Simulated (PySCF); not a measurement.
# CoI4−: ligand-field states, part 2 of 2

PySCF 2.14.0. Atoms count from 0.

### 5 Ligand-field states: state-averaged CASSCF (aux autoaux)

The job: settings as JSON, then the geometry in Å.

```
{"job": {"kind": "lf", "basis": {"metal": "x2c-TZVPall", "ligand": "x2c-SVPall"}, "nevpt": true, "aux": "autoaux"}, "charge": -1, "metal": "Co", "open_shell": "d6"}
Co     0.000000     0.000000     0.000000
I      2.550000     0.000000     0.000000
I     -2.550000     0.000000     0.000000
I      0.000000     2.550000     0.000000
I     -0.000000    -2.550000     0.000000
```

Level: state-averaged CASSCF of the metal d shell, SC-NEVPT2 on the averaged canonical orbitals, state-interaction spin-orbit coupling.

Standard output:

```text
basis functions 192, electrons 240, active (6e, 5o)
stage 1: DIIS on the effective Fock matrix, level shift 0.30
cycle   1  E = -29829.9221834813  dE = -2.983e+04  max|g| = 3.873e+00
cycle   2  E = -29833.0585862200  dE = -3.136e+00  max|g| = 3.648e+00
cycle   3  E = -29835.1423110539  dE = -2.084e+00  max|g| = 3.149e+00
cycle   4  E = -29839.7052370902  dE = -4.563e+00  max|g| = 5.358e-01
cycle   5  E = -29839.6082284748  dE =  9.701e-02  max|g| = 4.293e-01
cycle   6  E = -29838.8756299982  dE =  7.326e-01  max|g| = 9.969e-01
cycle   7  E = -29839.8682239871  dE = -9.926e-01  max|g| = 1.870e-01
cycle   8  E = -29839.2154503411  dE =  6.528e-01  max|g| = 7.296e-01
cycle   9  E = -29839.5812792815  dE = -3.658e-01  max|g| = 5.006e-01
cycle  10  E = -29839.0110475007  dE =  5.702e-01  max|g| = 8.762e-01
cycle  11  E = -29839.7153156382  dE = -7.043e-01  max|g| = 3.687e-01
cycle  12  E = -29839.2491476842  dE =  4.662e-01  max|g| = 7.251e-01
cycle  13  E = -29839.8168019682  dE = -5.677e-01  max|g| = 3.069e-01
cycle  14  E = -29839.0834151815  dE =  7.334e-01  max|g| = 8.192e-01
cycle  15  E = -29839.8175726849  dE = -7.342e-01  max|g| = 4.145e-01
stage 2: quasi-Newton rotations from the point of smallest gradient
cycle  17  E = -29839.9642657849  dE = -9.604e-02  max|g| = 2.363e-01
cycle  18  E = -29840.0800256062  dE = -1.158e-01  max|g| = 1.661e-01
cycle  20  E = -29840.1455822343  dE = -6.556e-02  max|g| = 1.095e-01
cycle  21  E = -29840.1671983187  dE = -2.162e-02  max|g| = 8.271e-02
cycle  24  E = -29840.1729370497  dE = -5.739e-03  max|g| = 3.739e-02
cycle  25  E = -29840.1753080483  dE = -2.371e-03  max|g| = 1.146e-02
cycle  26  E = -29840.1758019925  dE = -4.939e-04  max|g| = 6.150e-03
cycle  27  E = -29840.1758380549  dE = -3.606e-05  max|g| = 1.480e-03
cycle  28  E = -29840.1758427008  dE = -4.646e-06  max|g| = 4.780e-04
cycle  29  E = -29840.1758431494  dE = -4.486e-07  max|g| = 1.506e-04
cycle  30  E = -29840.1758432043  dE = -5.486e-08  max|g| = 6.258e-05
cycle  31  E = -29840.1758432109  dE = -6.603e-09  max|g| = 3.205e-05
cycle  32  E = -29840.1758432120  dE = -1.070e-09  max|g| = 6.183e-06
converged average energy = -29840.1758432120

 mult deg   label        CASSCF/cm-1   NEVPT2/cm-1
   3   1   3A2g                0.0           0.0
   3   2   3Eg              -937.2        5110.7
   3   1   3B2g             -371.4       11862.0
   1   1   1B1g            12004.3       14775.9
   1   1   1B2g            12858.3       15465.8
   1   2   1Eg             11296.0       19001.2
   5   1   5A1g           -11459.3       19774.9
   1   1   1A1g            10649.8       22156.5
   5   2   5Eg            -10071.3       25329.9
   3   2   3Eg              4823.2       26405.4
   5   1   5B2g            -5134.5       27943.0
   1   1   1A1g            17965.8       29423.0
   1   1   1B2g            16880.2       31629.9
   1   2   1Eg             17572.4       32884.7
   3   1   3A1g             6472.5       34790.3
   3   2   3Eg             13012.0       37796.7
   3   2   3Eg             19106.8       42753.3
   3   1   3B1g            12024.5       43046.6
   3   1   3B2g            13374.6       43859.3
   3   1   3A1g            14763.0       43864.2
   3   2   3Eg             14262.3       44375.9
   3   2   3Eg             12534.9       45549.0
   1   1   1A1g            22536.0       45951.1
   1   1   1B2g            21543.1       46735.1
   3   1   3B2g            18656.0       47248.4
   3   1   3A2g            12974.4       47650.3
   3   1   3B1g            15778.3       48439.0
   1   1   1B1g            19151.1       48464.0
   3   1   3A2g            16458.9       49094.5
   3   1   3B2g            20926.6       49618.3
   3   2   3Eg             21221.9       51857.4
   1   2   1Eg             19806.2       52508.4
   1   2   1Eg             26588.8       52541.2
   3   1   3A1g            22528.8       52860.4
   1   2   1Eg             29320.3       53577.3
   5   1   5B1g             9581.7       54836.3
   1   1   1A2g            20142.7       54868.8
   1   1   1A1g            34711.5       56321.2
   1   1   1B2g            32788.7       56888.2
   1   1   1A2g            25860.6       57064.1
   1   1   1B1g            29013.8       57346.7
   1   2   1Eg             34143.3       58564.1
   3   1   3A2g            31053.5       66250.8
   3   1   3A2g            30874.9       72339.6
   3   2   3Eg             32240.1       73097.2
   3   1   3B1g            33125.5       73213.1
   3   2   3Eg             35518.2       73970.5
   1   1   1A2g            47142.3       74164.2
   1   1   1A1g            58574.3       75267.9
   3   2   3Eg             48181.7       75400.0
   3   1   3B1g            40059.6       77745.0
   3   1   3A1g            39160.6       78126.2
   3   1   3A2g            51072.0       78831.2
   1   1   1B1g            48768.9       79959.6
   1   1   1B2g            44777.8       80342.2
   3   1   3B1g            51922.5       80849.9
   1   1   1A1g            47626.4       81160.9
   1   2   1Eg             48251.8       81399.1
   1   1   1B1g            42977.5       83279.5
   3   1   3B2g            58044.5       84720.4

spin-orbit levels / cm-1
      0.00  x1  3A2g 0.98
     43.42  x2  3A2g 0.99
   4964.78  x1  3Eg 0.99
   5065.70  x1  3Eg 1.00
   5236.10  x2  3Eg 0.98
   5360.78  x1  3Eg 1.00
   5427.80  x1  3Eg 0.98
  11971.24  x2  3B2g 0.99
  12024.75  x1  3B2g 0.99
  14931.59  x1  1B1g 0.99
  15532.33  x1  1B2g 1.00
  19144.39  x2  1Eg 1.00
  19828.47  x1  5A1g 0.99
  19831.31  x2  5A1g 0.99
  19839.75  x1  5A1g 1.00
  19839.92  x1  5A1g 1.00
  22288.07  x1  1A1g 1.00
  25120.21  x2  5Eg 0.99
  25223.32  x1  5Eg 0.96
  25303.38  x1  5Eg 0.99
  25405.40  x2  5Eg 0.97
  25525.88  x1  5Eg 0.98
  25556.84  x1  5Eg 0.97
  25684.44  x2  5Eg 1.00
  26392.20  x1  3Eg 0.99
  26437.21  x1  3Eg 0.99
  26512.54  x2  3Eg 0.99
  26584.24  x1  3Eg 0.98
  26610.50  x1  3Eg 0.99
  28024.25  x1  5B2g 0.99
```

Wall time 1.7 min (1 thread of Arm Neoverse N1, shared host); peak memory 0.65 GiB.

Warnings kept with the result: strongly covalent, metal-shell active space is small for this complex.

Key values:

| quantity | value |
| --- | --- |
| spin-orbit constant ζ | 347 cm⁻¹ |

Powder susceptibility:

| T (K) | χT (cm³ K/mol) | μ(eff) |
| --- | --- | --- |
| 2 | 0.090 | 0.85 |
| 20 | 0.832 | 2.58 |
| 100 | 1.286 | 3.21 |
| 300 | 1.347 | 3.28 |

### 6 Ligand field across the series

From the NEVPT2 states (cm⁻¹; the spread is that of the fitted one-electron ligand-field levels):

| step | setting | ground state | next state | orbital spread | Racah B | ζ | μ(eff), 300 K |
| --- | --- | --- | --- | --- | --- | --- | --- |
| 2 | as given | 3A2g | 3Eg at 5110 | 30959 | 1004 | 347 | 3.28 |
| 4 | x2c False | 3A2g | 3Eg at 4458 | 33463 | 1010 | 261 | 3.35 |
| 5 | aux autoaux | 3A2g | 3Eg at 5111 | 30960 | 1004 | 347 | 3.28 |

### 7 Results

This closing draws on all 2 parts.

```
                                                         quantity       value
            spin-orbit constant ζ (step 2, state-averaged CASSCF)    347 cm⁻¹
ground multiplicity, μ(eff) at 300 K (step 2, 4 donors at 2.55 Å)  3, 3.28 μB
ground multiplicity, μ(eff) at 300 K (step 4, 4 donors at 2.55 Å)  3, 3.35 μB
ground multiplicity, μ(eff) at 300 K (step 5, 4 donors at 2.55 Å)  3, 3.28 μB
```

In step 2 ζ is 59 % of the free ion's 587 cm⁻¹: an effective value, diluted by mixing with the ligands. In step 2 the ground spin is not settled: NEVPT2 puts multiplicity 3 lowest, 14781 cm⁻¹ below multiplicity 1, and CASSCF favours 5. In step 2, χT goes from 0.09 at 2 K to 1.35 cm³ K/mol at 300 K, as higher levels fill or mix in. In step 4 the ground spin is not settled: NEVPT2 puts multiplicity 3 lowest, 14510 cm⁻¹ below multiplicity 1, and CASSCF favours 5. In step 5 the ground spin is not settled: NEVPT2 puts multiplicity 3 lowest, 14776 cm⁻¹ below multiplicity 1, and CASSCF favours 5. The spread of the ligand-field levels runs from 30959 cm⁻¹ (as given) to 33463 cm⁻¹ (x2c False); μ(eff) at 300 K: 3.28 to 3.35 μB. The bonding is strongly covalent, and an active space of the metal's shell alone is small for it, so these values are rough.
